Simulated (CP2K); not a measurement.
# Si2NH6F (SMILES F[SiH2]N[SiH3]) at GFN1-xTB

What is the vertical singlet–triplet gap of Si2NH6F at GFN1-xTB? 

Program for the calculation: CP2K 2026.2.

7 further runs of the same task are left out: 3 that didn't finish, 4 set aside as unsound or not needed.

### 1 The system as given

The species is Si2NH6F (10 atoms), meant as a singlet with charge 0. As SMILES, `F[SiH2]N[SiH3]`. Geometry: relaxed at PBE0-D4/def2-TZVP. This is one conformer, not always the lowest.

Bond lengths: F1–Si2 1.602 Å, Si2–N3 1.706 Å, N3–Si4 1.733 Å, Si2–H5 1.480 Å, Si2–H6 1.478 Å, N3–H7 1.011 Å, Si4–H8 1.487 Å, Si4–H9 1.487 Å, Si4–H10 1.483 Å. Some angles: F1–Si2–N3 112.6°, Si2–N3–Si4 128.2°, F1–Si2–H5 106.0°, F1–Si2–H6 106.5°, N3–Si2–H5 109.3°, N3–Si2–H6 108.9°, Si2–N3–H7 115.6°, Si4–N3–H7 115.9°, N3–Si4–H8 110.9°, N3–Si4–H9 112.0°.

### 2 A single-point energy at GFN1-xTB

calc.inp reads:

```
&GLOBAL
    PROJECT_NAME calc
    RUN_TYPE ENERGY
    PRINT_LEVEL MEDIUM
&END GLOBAL

&FORCE_EVAL
    METHOD Quickstep
    &DFT
        &QS
            METHOD XTB
            EPS_DEFAULT 1.0E-10
            &XTB
                GFN_TYPE 1
                CHECK_ATOMIC_CHARGES F
            &END XTB
        &END QS
        &POISSON
            PERIODIC NONE
            POISSON_SOLVER ANALYTIC
        &END POISSON
        &SCF
            SCF_GUESS ATOMIC
            EPS_SCF 1.0E-06
            MAX_SCF 80
            ADDED_MOS 4
            &DIAGONALIZATION
                ALGORITHM STANDARD
            &END DIAGONALIZATION
            &MIXING
                METHOD BROYDEN_MIXING
                ALPHA 0.4
                NBUFFER 8
            &END MIXING
            &SMEAR ON
                METHOD FERMI_DIRAC
                ELECTRONIC_TEMPERATURE [K] 300
            &END SMEAR
        &END SCF
        &PRINT
            &MOMENTS
                PERIODIC F
                REFERENCE COM
                MAX_MOMENT 1
            &END MOMENTS
            &MO ON
                ENERGIES T
                OCCUPATION_NUMBERS T
                NDIGITS 6
                &EACH
                    QS_SCF 0
                &END EACH
                ADD_LAST NUMERIC
            &END MO
            &HIRSHFELD OFF
            &END HIRSHFELD
        &END PRINT
    &END DFT
    &SUBSYS
        &CELL
            ABC 13 14.8 13.6
            PERIODIC NONE
        &END CELL
        &COORD
            UNIT bohr
            F     -2.9508073     1.8789547    -3.3574764
            Si    -0.7086473     2.4600455    -1.4095467
            N      0.9728310    -0.1791460    -0.6347590
            Si     0.3681186    -2.3358905     1.7549887
            H      0.9773664     4.2843871    -2.6960723
            H     -1.9088124     3.4759622     0.8993207
            H      2.3891807    -0.6353259    -1.8330343
            H      2.6295539    -2.6873795     3.3856333
            H     -0.3520560    -4.8562182     0.7407726
            H     -1.7468628    -1.2912499     3.2697931
        &END COORD
        &TOPOLOGY
            &CENTER_COORDINATES
            &END CENTER_COORDINATES
        &END TOPOLOGY
    &END SUBSYS
&END FORCE_EVAL
```

Started as:

```console
$ OMP_NUM_THREADS=1 cp2k.psmp -i calc.inp > calc.out 2>&1
```

Standard output:

```text
CP2K| version string:                                       CP2K version 2026.2
[...]
 GLOBAL| Method name                                                        CP2K
[...]
 GLOBAL| Run type                                                         ENERGY
[...]
                             - Atoms:                                         10
[...]
                             - Spherical basis functions:                     38
[...]
 Number of electrons:                                                         26
[...]
     1 NoMix/Diag. 0.40E+00    0.0     0.61773251       -15.3319525813 -1.53E+01
[...]
    80 Broy./Diag. 0.40E+00    0.0     0.00000006       -15.4465889758  2.78E-07
  *** SCF run converged in    80 steps ***
[...]
  Fermi energy:                                                -0.22459905283775
[...]
 TB_DIPOLE| Moment [Debye]          1.54542469       0.21937340       0.30254703
 TB_DIPOLE| Derivative [a.u.]       0.00000000       0.00000000       0.00000000
[...]
 ENERGY| Total FORCE_EVAL ( QS ) energy [hartree]            -15.446588975796727
[...]
```

Run time: 0.44 s. Hardware: 1 thread of Arm Neoverse V1, shared host.

### 3 The triplet, same level

job.inp reads:

```
&global
 project job
 run_type ENERGY
 print_level MEDIUM
&end global

&force_eval
 method Quickstep
 &dft
  multiplicity 3
  uks T
  ! Quickstep
  &qs
   method XTB
   eps_default 1.0E-10
   &xtb
    gfn_type 1
    check_atomic_charges F
   &end xtb
  &end qs
  ! isolated system
  &poisson
   periodic NONE
   poisson_solver ANALYTIC
  &end poisson
  ! self-consistent field
  &scf
   scf_guess ATOMIC
   eps_scf 1.0E-06
   max_scf 40
   &ot
    minimizer CG
    preconditioner FULL_SINGLE_INVERSE
   &end ot
   &outer_scf
    eps_scf 1.0E-06
    max_scf 10
   &end outer_scf
  &end scf
  &print
   &moments
    periodic F
    reference COM
    max_moment 1
   &end moments
   &mo_cubes
    nlumo 3
    nhomo -1
    write_cube F
   &end mo_cubes
   &hirshfeld OFF
   &end hirshfeld
  &end print
 &end dft
 &subsys
  ! vacuum box
  &cell
   abc 13 14.8 13.6
   periodic NONE
  &end cell
  &coord
   UNIT bohr
   F     -2.9508073     1.8789547    -3.3574764
   Si    -0.7086473     2.4600455    -1.4095467
   N      0.9728310    -0.1791460    -0.6347590
   Si     0.3681186    -2.3358905     1.7549887
   H      0.9773664     4.2843871    -2.6960723
   H     -1.9088124     3.4759622     0.8993207
   H      2.3891807    -0.6353259    -1.8330343
   H      2.6295539    -2.6873795     3.3856333
   H     -0.3520560    -4.8562182     0.7407726
   H     -1.7468628    -1.2912499     3.2697931
  &end coord
  &topology
   &center_coordinates
   &end center_coordinates
  &end topology
 &end subsys
&end force_eval
```

Started as:

```console
$ OMP_NUM_THREADS=1 cp2k.psmp job.inp > job.out
```

Standard output:

```text
CP2K| version string:                                       CP2K version 2026.2
[...]
 GLOBAL| Method name                                                        CP2K
[...]
 GLOBAL| Run type                                                         ENERGY
[...]
                             - Atoms:                                         10
[...]
                             - Spherical basis functions:                     38
[...]
 Number of electrons:                                                         14
[...]
     1 OT CG       0.80E-01    0.0     0.04179867       -15.0943039556 -1.51E+01
[...]
    36 OT CG       0.16E+00    0.0     0.00000082       -15.1968596244 -9.18E-11
  *** SCF run converged in    36 steps ***
[...]
 TB_DIPOLE| Moment [Debye]          1.78751696      -0.23530569       0.26534135
 TB_DIPOLE| Derivative [a.u.]       0.00000000       0.00000000       0.00000000
[...]
 ENERGY| Total FORCE_EVAL ( QS ) energy [hartree]            -15.196859624381243
[...]
```

It took 1.1 s on 1 thread of Arm Neoverse V1, shared host.

### 4 What came out

Level: GFN1-xTB.

```
                                          quantity         value
                             singlet: total energy  -15.44659 Eh
singlet: dipole moment (from atomic charges alone)        1.59 D
                              singlet: HOMO energy     -11.65 eV
                              singlet: LUMO energy      -5.22 eV
                            singlet: HOMO–LUMO gap       6.43 eV
                        singlet: dispersion energy  -8.24 kJ/mol
                             triplet: total energy  -15.19686 Eh
triplet: dipole moment (from atomic charges alone)        1.82 D
       triplet: HOMO energy (highest over α and β)      -5.12 eV
                        triplet: dispersion energy  -8.24 kJ/mol
  vertical energy of the triplet above the singlet      6.795 eV
```

What this shows: The method runs without spin polarisation, so open shells lack the exchange term that lowers high spin: such gaps come out too high and can have the wrong sign. At this shape the triplet lies 6.80 eV (157 kcal/mol) above the singlet. The dipole (singlet) comes from point charges on the atoms alone, without atomic dipoles, so it is partial. The dipole (triplet) comes from point charges on the atoms alone, without atomic dipoles, so it is partial.
